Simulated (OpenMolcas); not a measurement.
# Ni⁴⁺ among point charges: CASSCF and CASPT2 levels and susceptibility

Aim: the splitting of the states of Ni⁴⁺ in the field of 6 point charges, its lowest levels with spin-orbit coupling and its magnetic susceptibility.

Program: OpenMolcas 26.06. Level of theory: state-averaged CASSCF and CASPT2, spin-orbit coupling by RASSI with atomic mean-field integrals. These are calculated values, not measurements, unless marked.

## (1) The system

- Species: Ni⁴⁺ (nickel, Z = 28, 24 electrons)
- Basis: ANO-RCC-VDZP [5s4p2d1f], 34 functions
- Scalar Hamiltonian: DKH2, point nucleus
- Inactive shells: 1s 2s 2p 3s 3p
- Active space: 6 electrons in 5 orbitals (3d)
- Some configurations of this space: 3d6
- Orbitals: optimised for each spin and parity, averaged over all roots

Outer shells as boxes (Hund's rule):

3d6
```
3d [↑↓][↑ ][↑ ][↑ ][↑ ]
```

The ion sits among 6 point charges of -1.3 e arranged as an octahedron (Oh), 2.01 Å from the ion.

The work runs as a chain of OpenMolcas steps in one folder; each step below is one input file. Labels, J, g values, rates, χT and fits are worked out afterwards by a script from the matrices that RASSI stores. The input lists half of the charges; inversion (Group=XYZ) makes the rest.

## (2) GATEWAY and SEWARD: basis and integrals

a.inp

```
&GATEWAY
Coord
1

Ni 0.0 0.0 0.0
Basis=ANO-RCC-VDZP
Group=XYZ
NoMove
AngMom=0.0 0.0 0.0
AMFI
XField
3 Angstrom 0
2.010000 0.000000 0.000000 -1.300000
0.000000 2.010000 0.000000 -1.300000
0.000000 0.000000 2.010000 -1.300000
&SEWARD
```

Launch:

```console
OMP_NUM_THREADS=1 MOLCAS_MEM=1689 MOLCAS_PROJECT=a pymolcas a.inp > a.log
```

The log of the run:

```text
Basis set label: NI.ANO-RCC...5S4P2D1F.

      Electronic valence basis set:
      ------------------
      Associated Effective Charge  28.000000 au
      Associated Actual Charge     28.000000 au
      Nuclear Model: Point charge

      Shell  nPrim  nBasis  Cartesian Spherical Contaminant
         s      21       5        X
         p      15       4        X
         d      10       2                 X
         f       6       1                 X
                  Relativistic Douglas-Kroll-Hess integrals:
                    - DKH order of Hamiltonian: 2
                    - DKH order of Properties : 0
                  Atomic mean-field integrals
```

## (3) CASSCF: quintets of even parity, 5 roots

a.inp

```
&RASSCF
FileOrb=start.orb
Symmetry=1
Spin=5
nActEl=6 0 0
Inactive=3 6
Ras2=5 0
CIRoot=5 5 1
SDav=5
CIMx=300
Iter=120 100
PrWF=0.3
OrbListing=Nothing
MaxOrb=0
>>> COPY $Project.JobIph JOB001
```

start.orb holds the contracted functions of the basis, ordered by shell, or the orbitals of the step before.

The log of the run (excerpt; [...] marks lines left out):

```text
[...]
      Number of active orbitals                  5
[...]
      Spin quantum number                      2.0
[...]
      Active orbitals                            5   0
[...]
      Number of CSFs                             5
      Number of root(s) required                 5
[...]
      Convergence after  8 iterations
[...]
      Natural orbitals and occupation numbers for root  1
      sym 1:   2.000000   1.000000   1.000000   1.000000   1.000000
      Natural orbitals and occupation numbers for root  2
      sym 1:   1.000000   2.000000   1.000000   1.000000   1.000000
      Natural orbitals and occupation numbers for root  3
      sym 1:   2.000000   1.000000   1.000000   1.000000   1.000000
::    RASSCF root number  1 Total energy:  -1523.21879832
::    RASSCF root number  2 Total energy:  -1523.21879832
::    RASSCF root number  3 Total energy:  -1523.21879832
::    RASSCF root number  4 Total energy:  -1523.21200933
::    RASSCF root number  5 Total energy:  -1523.21200933
```

## (4) Reference wave functions, triplets of even parity, 45 roots

a.inp

```
&RASSCF
FileOrb=start.orb
Symmetry=1
Spin=3
nActEl=6 0 0
Inactive=3 6
Ras2=5 0
CIRoot=45 45 1
SDav=45
CIMx=300
Iter=120 100
PrWF=0.3
OrbListing=Nothing
MaxOrb=0
>>> COPY $Project.JobIph JOB002
```

The log of the run (excerpt; [...] marks lines left out):

```text
[...]
      Number of active orbitals                  5
[...]
      Spin quantum number                      1.0
[...]
      Active orbitals                            5   0
[...]
      Number of CSFs                            45
      Number of root(s) required                45
[...]
      Convergence after  7 iterations
[...]
      Natural orbitals and occupation numbers for root  1
      sym 1:   1.507961   1.510806   0.621930   1.015097   1.344206
      Natural orbitals and occupation numbers for root  2
      sym 1:   1.494478   1.513209   0.978602   0.655637   1.358075
      Natural orbitals and occupation numbers for root  3
      sym 1:   1.493419   1.359405   0.975241   0.658771   1.513165
::    RASSCF root number  1 Total energy:  -1523.08772572
::    RASSCF root number  2 Total energy:  -1523.08772572
::    RASSCF root number  3 Total energy:  -1523.08772572
[...]
::    RASSCF root number 27 Total energy:  -1523.04655982
::    RASSCF root number 28 Total energy:  -1523.04655982
::    RASSCF root number 29 Total energy:  -1523.04655982
::    RASSCF root number 30 Total energy:  -1523.04565502
```

## (5) CASSCF: singlets of even parity, 50 roots

a.inp

```
&RASSCF
FileOrb=start.orb
Symmetry=1
Spin=1
nActEl=6 0 0
Inactive=3 6
Ras2=5 0
CIRoot=50 50 1
SDav=50
CIMx=300
Iter=120 100
PrWF=0.3
OrbListing=Nothing
MaxOrb=0
>>> COPY $Project.JobIph JOB003
```

The log of the run (excerpt; [...] marks lines left out):

```text
[...]
      Number of active orbitals                  5
[...]
      Spin quantum number                      0.0
[...]
      Active orbitals                            5   0
[...]
      Number of CSFs                            50
      Number of root(s) required                50
[...]
      Convergence after  7 iterations
[...]
      Natural orbitals and occupation numbers for root  1
      sym 1:   1.752232   1.752232   0.371652   0.371652   1.752232
      Natural orbitals and occupation numbers for root  2
      sym 1:   1.322443   1.440341   0.635759   0.727069   1.874388
      Natural orbitals and occupation numbers for root  3
      sym 1:   1.629873   0.857085   0.508089   1.166461   1.838492
::    RASSCF root number  1 Total energy:  -1523.02533248
::    RASSCF root number  2 Total energy:  -1523.02282041
::    RASSCF root number  3 Total energy:  -1523.02282041
[...]
::    RASSCF root number 27 Total energy:  -1522.95164215
::    RASSCF root number 28 Total energy:  -1522.95164215
::    RASSCF root number 29 Total energy:  -1522.91536001
::    RASSCF root number 30 Total energy:  -1522.91429114
```

## (6) RASSI: spin-orbit coupling between the states

a.inp

```
&RASSI
NrOfJobIphs=3 5 45 50
1 2 3 4 5
1 2 3 4 5 6 7 8 9 10 11 12 13 14 15 16 17 18 19 20 21 22 23 24 25 26 27
28 29 30 31 32 33 34 35 36 37 38 39 40 41 42 43 44 45
1 2 3 4 5 6 7 8 9 10 11 12 13 14 15 16 17 18 19 20 21 22 23 24 25 26 27
28 29 30 31 32 33 34 35 36 37 38 39 40 41 42 43 44 45 46 47 48 49 50
IphNames
JOB001
JOB002
JOB003
EJob
SpinOrbit
DIPRint=1.0
SOCoupling=1000.0
Subsets=2
Property=9
'ANGMOM' 1 'ANGMOM' 2 'ANGMOM' 3 'MLTPL  1' 1 'MLTPL  1' 2 'MLTPL  1' 3
'AMFI' 1 'AMFI' 2 'AMFI' 3
SOProperty=3
'ANGMOM' 1 'ANGMOM' 2 'ANGMOM' 3
```

The log of the run:

```text
SPIN-FREE ENERGIES:
  (Shifted by EMIN (a.u.) =      -1523.2187983151)

 SF State       Relative EMIN(au)   Rel lowest level(eV)    D:o, cm**(-1)      L_eff

     1             0.0000000000        0.0000000000              0.0000         2.0
     2             0.0000000000        0.0000000000              0.0000         2.0
     3             0.0000000000        0.0000000000              0.0000         2.0
     4             0.0067889832        0.1847376439           1490.0096         2.0
     5             0.0067889832        0.1847376439           1490.0096         2.0
     6             0.1310725920        3.5666669270          28767.1088         4.9
     7             0.1310725920        3.5666669270          28767.1088         4.9
     8             0.1310725920        3.5666669270          28767.1088         4.9
     9             0.1329163302        3.6168375993          29171.7626         5.0
    10             0.1329163302        3.6168375993          29171.7626         5.0
    11             0.1329163302        3.6168375993          29171.7626         5.0
    12             0.1369308122        3.7260772202          30052.8395         4.9
    13             0.1369308122        3.7260772202          30052.8395         4.9
    14             0.1369308122        3.7260772202          30052.8395         4.9
    15             0.1372565354        3.7349406008          30124.3275         5.0
    16             0.1372565354        3.7349406008          30124.3275         5.0
    17             0.1489082295        4.0519993481          32681.5788         1.8
    18             0.1489082295        4.0519993481          32681.5788         1.8
    19             0.1489082295        4.0519993481          32681.5788         1.8
    20             0.1550412179        4.2188864649          34027.6141         3.1
    21             0.1550412179        4.2188864649          34027.6141         3.1
    22             0.1550412179        4.2188864649          34027.6141         3.1
    23             0.1560707044        4.2469002190          34253.5603         2.9
    24             0.1560707044        4.2469002190          34253.5603         2.9
    25             0.1560707044        4.2469002190          34253.5603         2.9
    26             0.1567601563        4.2656611609          34404.8775         3.0
    27             0.1666967065        4.5360484677          36585.6982         4.0
    28             0.1666967065        4.5360484677          36585.6982         4.0
    29             0.1666967065        4.5360484677          36585.6982         4.0
    30             0.1701910923        4.6311355488          37352.6272         4.0
    31             0.1701910923        4.6311355488          37352.6272         4.0
    32             0.1722384963        4.6868482487          37801.9805         3.9
    33             0.1722384963        4.6868482487          37801.9805         3.9
    34             0.1722384963        4.6868482487          37801.9805         3.9
    35             0.1731432931        4.7114690240          38000.5604         4.0
    51             0.1934658399        5.2644736952          42460.8439         5.7
    52             0.1959779012        5.3328303662          43012.1776         5.8
    53             0.1959779012        5.3328303662          43012.1776         5.8
    54             0.1959779012        5.3328303662          43012.1776         5.8
    55             0.1984383522        5.3997826485          43552.1842         6.0
Eigenvalues of complex Hamiltonian:
   -----------------------------------
  (Shifted by EMIN (a.u.) =      -1523.2187983151)

 SO State       Relative EMIN(au)   Rel lowest level(eV)    D:o, cm**(-1)     J-value

     1            -0.0037068281        0.0000000000              0.0000         3.1
     2            -0.0037068281        0.0000000000              0.0000         3.1
     3            -0.0037068281        0.0000000000              0.0000         3.1
     4            -0.0026807759        0.0279203019            225.1924         3.2
     5            -0.0026807759        0.0279203019            225.1924         2.9
     6            -0.0023814780        0.0360646131            290.8807         3.4
     7            -0.0023814780        0.0360646131            290.8807         1.9
     8            -0.0023814780        0.0360646131            290.8807         3.5
     9            -0.0014712658        0.0608327478            490.6492         3.0
    10             0.0004744146        0.1137774093            917.6767         2.7
    11             0.0004744146        0.1137774093            917.6767         2.1
    12             0.0004744146        0.1137774093            917.6767         2.1
    13             0.0013167993        0.1366998652           1102.5588         2.2
    14             0.0013167993        0.1366998652           1102.5588         2.2
    15             0.0013167993        0.1366998652           1102.5588         1.9
    16             0.0065719115        0.2796987534           2255.9226         2.4
    17             0.0072617709        0.2984707836           2407.3292         2.1
    18             0.0072617709        0.2984707836           2407.3292         2.1
    19             0.0072617709        0.2984707836           2407.3292         1.8
    20             0.0077597317        0.3120209882           2516.6190         1.5
    21             0.0077597317        0.3120209882           2516.6190         2.1
    22             0.0085978683        0.3348278465           2700.5687         1.2
    23             0.0085978683        0.3348278465           2700.5687         1.3
    24             0.0085978683        0.3348278465           2700.5687         1.3
    25             0.0092610243        0.3528732401           2846.1146         0.8
    26             0.1289613246        3.6100843449          29117.2939         3.7
    27             0.1289613246        3.6100843449          29117.2939         5.5
    28             0.1291784651        3.6159930391          29164.9507         2.7
    29             0.1291784651        3.6159930390          29164.9507         5.4
    30             0.1291784651        3.6159930390          29164.9507         5.4
    31             0.1306771768        3.6567750612          29493.8799         4.8
    32             0.1311803279        3.6704665014          29604.3088         3.8
    33             0.1311803279        3.6704665014          29604.3088         3.8
    34             0.1311803279        3.6704665014          29604.3088         4.5
    35             0.1315243742        3.6798284778          29679.8183         3.4
    36             0.1316866764        3.6842449446          29715.4395         4.6
    37             0.1316866764        3.6842449446          29715.4395         4.3
    38             0.1316866764        3.6842449446          29715.4395         4.3
    39             0.1329688929        3.7191358356          29996.8535         3.0
    40             0.1329688929        3.7191358355          29996.8535         4.0
    41             0.1329688929        3.7191358356          29996.8535         4.0
Weights of the five most important spin-orbit-free states for each spin-orbit state.

 SO State  Total energy (au)           Spin-free states, spin, and weights
 -------------------------------------------------------------------------------------------------------
    1        -0.003707       3 2.0  0.3299    1 2.0  0.3179    2 2.0  0.3117    5 2.0  0.0209    4 2.0  0.0174
    2        -0.003707       3 2.0  0.3249    1 2.0  0.3195    2 2.0  0.3150    4 2.0  0.0207    5 2.0  0.0176
    3        -0.003707       2 2.0  0.3328    1 2.0  0.3221    3 2.0  0.3046    4 2.0  0.0193    5 2.0  0.0190
    4        -0.002681       3 2.0  0.5551    1 2.0  0.1665    2 2.0  0.1490    4 2.0  0.0635    5 2.0  0.0635
    5        -0.002681       2 2.0  0.4314    1 2.0  0.4139    4 2.0  0.0635    5 2.0  0.0635    3 2.0  0.0253
    6        -0.002381       2 2.0  0.4093    3 2.0  0.4003    4 2.0  0.1007    1 2.0  0.0487    5 2.0  0.0387
    7        -0.002381       1 2.0  0.7570    5 2.0  0.1345    3 2.0  0.0546    2 2.0  0.0467    4 2.0  0.0049
    8        -0.002381       3 2.0  0.4034    2 2.0  0.4023    4 2.0  0.1036    1 2.0  0.0526    5 2.0  0.0358
    9        -0.001471       2 2.0  0.2413    3 2.0  0.2413    1 2.0  0.2413    5 2.0  0.1367    4 2.0  0.1367
   10         0.000474       3 2.0  0.4484    2 2.0  0.4424    5 2.0  0.0834    1 2.0  0.0231    4 2.0  0.0011
   11         0.000474       1 2.0  0.4460    3 2.0  0.3398    2 2.0  0.1282    4 2.0  0.0626    5 2.0  0.0219
   12         0.000474       1 2.0  0.4448    2 2.0  0.3434    3 2.0  0.1257    4 2.0  0.0630    5 2.0  0.0215
```

These steps took 24 s in all on 1 thread, shared host.

States without spin-orbit coupling:

```csv
state,degeneracy,E (cm-1),free-ion L (%)
5T2,3,0,D (100)
5E,2,1490,D (100)
3T1,3,28767,H (96)
3T2,3,29172,H (98)
3T1,3,30053,H (93)
3E,2,30124,H (99)
3T1,3,32682,P (78)
3T2,3,34028,F (96)
3T1,3,34254,F (75)
3A2,1,34405,F (100)
3T2,3,36586,G (97)
3E,2,37353,G (99)
3T1,3,37802,G (95)
3A1,1,38001,G (100)
1A1,1,42461,I (81)
1T1,3,43012,I (90)
1T2,3,43552,I (99)
1A2,1,44606,I (100)
1E,2,44746,I (87)
1T2,3,44809,I (97)
1A1,1,45831,G (80)
1T1,3,46222,G (90)
1E,2,46530,G (87)
1T2,3,47551,G (96)
```

With spin-orbit coupling:

```tsv
E (cm-1)	Degeneracy	Label	2S+1
0.0	3	T2	5
225.2	2	E	5
290.9	3	T1	5
490.6	1	A1	5
917.7	3	T1	5
1103	3	T2	5
2256	1	A2	5
2407	3	T2	5
2517	2	E	5
2701	3	T1	5
2846	1	A1	5
29117	2	E	3
29165	3	T2	3
29494	1	A2	3
29604	3	T1	3
29680	1	A1	3
29715	3	T2	3
29997	3	T1	3
30120	2	E	3
30460	1	A1	3
30475	3	T2	3
30482	3	T1	3
30787	2	E	3
30855	3	T1	3
```

The table of states holds 24 of 43 computed; the rest, higher up, is left out.

Powder χT (cm³ K/mol): 3.57 at 2 K, 3.61 at 5 K, 3.66 at 10 K, 3.76 at 20 K, 4.07 at 50 K, 4.51 at 100 K, 4.78 at 150 K, 4.93 at 200 K, 5.01 at 250 K, 5.06 at 300 K.

Orbitals of the lowest block (energies include the constant potential of the surroundings):

```
shell     space  energy (hartree)  mean occupation  ⟨r²⟩ (bohr²)
   1s  inactive         -308.9870            2.000       0.00389
   2s  inactive          -38.8943            2.000        0.0700
   2p  inactive          -33.3529            6.000        0.0566
   3s  inactive           -5.2159            2.000         0.627
   3p  inactive           -3.4923            6.000         0.681
   3d      RAS2                              6.000         0.889
```

[end of part 1 of 2]
